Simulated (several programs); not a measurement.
**What each method gives for BiSCl (Janus 2H monolayer)**

A free-standing Janus 2H monolayer of BiSCl, relaxed with r2SCAN in the unnamed code, was computed with several methods. The sheet's in-plane cell has a = 3.916 Å, b = 3.916 Å (γ = 120.0°), and its outermost atoms lie 3.44 Å apart along the normal. Around Bi lie 3 S at 2.73 Å and 3 Cl at 2.96 Å; around S lie 3 Bi at 2.73 Å; around Cl lie 3 Bi at 2.96 Å. These are computed values for a spin-unpolarised cell that may be hypothetical; none is a measurement.

```xyz
3
Lattice="3.9162 0.0000 0.0000 -1.9581 3.3915 0.0000 0.0000 0.0000 30.2708" Properties=species:S:1:pos:R:3 pbc="T T F"
Bi    0.0000    2.2610    9.1257
S     1.9581    1.1305   10.6596
Cl    1.9581    1.1305    7.2147
```
Two periodic directions, a and b.

Gaps and times are for a single point on this cell. Times are rough, from shared hosts (Arm Neoverse V1), and each method has its own mesh and cell size. PM6 (MOPAC), PM7 (MOPAC), GFN1-xTB (tblite), GFN2-xTB (tblite) treat a cluster of cells at its zone centre, which samples few k points: where these miss a band edge, the gap comes out too large for that reason alone. Gaps from k meshes are read at a limited set of points (mesh, symmetry points, PBE's band edges), so each method's own least gap may be somewhat smaller. xTB and the PM methods were fitted mostly to molecules, and can miss a solid's gap by electronvolts. Minimal bases can be far off for gaps. Times of the plane-wave rungs are withheld (a dash), since they come from other jobs, hosts and meshes; the meshes of hybrids and Hartree-Fock don't converge their gaps to the digits shown. GLLB-SC's gap includes the derivative discontinuity. d marks a direct gap, i an indirect one (no mark: not told apart).

| method | kind | gap (eV) | atoms computed | processor time |
| --- | --- | --- | --- | --- |
| GFN1-xTB (tblite) | tight binding | 3.14 | cluster | – |
| GFN2-xTB (tblite) | tight binding | 2.80 | cluster | – |
| PM6 (MOPAC) | semi-empirical | 4.10 | cluster | – |
| PM7 (MOPAC) | semi-empirical | 4.85 | cluster | – |
| PBE/single zeta (GPAW) | small basis | 2.30 i | 3 | – |
| light PBE (260 eV, its own mesh) | light plane-wave | 2.30 i | 3 | 5.7 s |
| LDA | semilocal | 2.18 i | 3 | – |
| PBE | semilocal | 2.29 i | 3 | – |
| r2SCAN | semilocal | 2.54 i | 3 | – |
| GLLB-SC (GPAW) | model potential | 3.83 | 3 | – |
| PBE+SOC | semilocal | 1.75 i | 3 | – |
| PBE0 | hybrid | 3.64 i | 3 | – |
| HSE06 | hybrid | 2.96 i | 3 | – |
| r2SCANh | hybrid | 3.04 i | 3 | – |
| Hartree-Fock | exact exchange | 8.17 i | 3 | – |
| HSE06+SOC | hybrid | 2.38 i | 3 | – |

Against HSE06 (2.96 eV) the nearest gap at the points sampled is that of r2SCANh (+0.08 eV) and the farthest that of Hartree-Fock (+5.21 eV). HSE06 is only a yardstick of convenience, and nearness to it can be luck.

Only the rows marked +SOC include spin-orbit coupling.
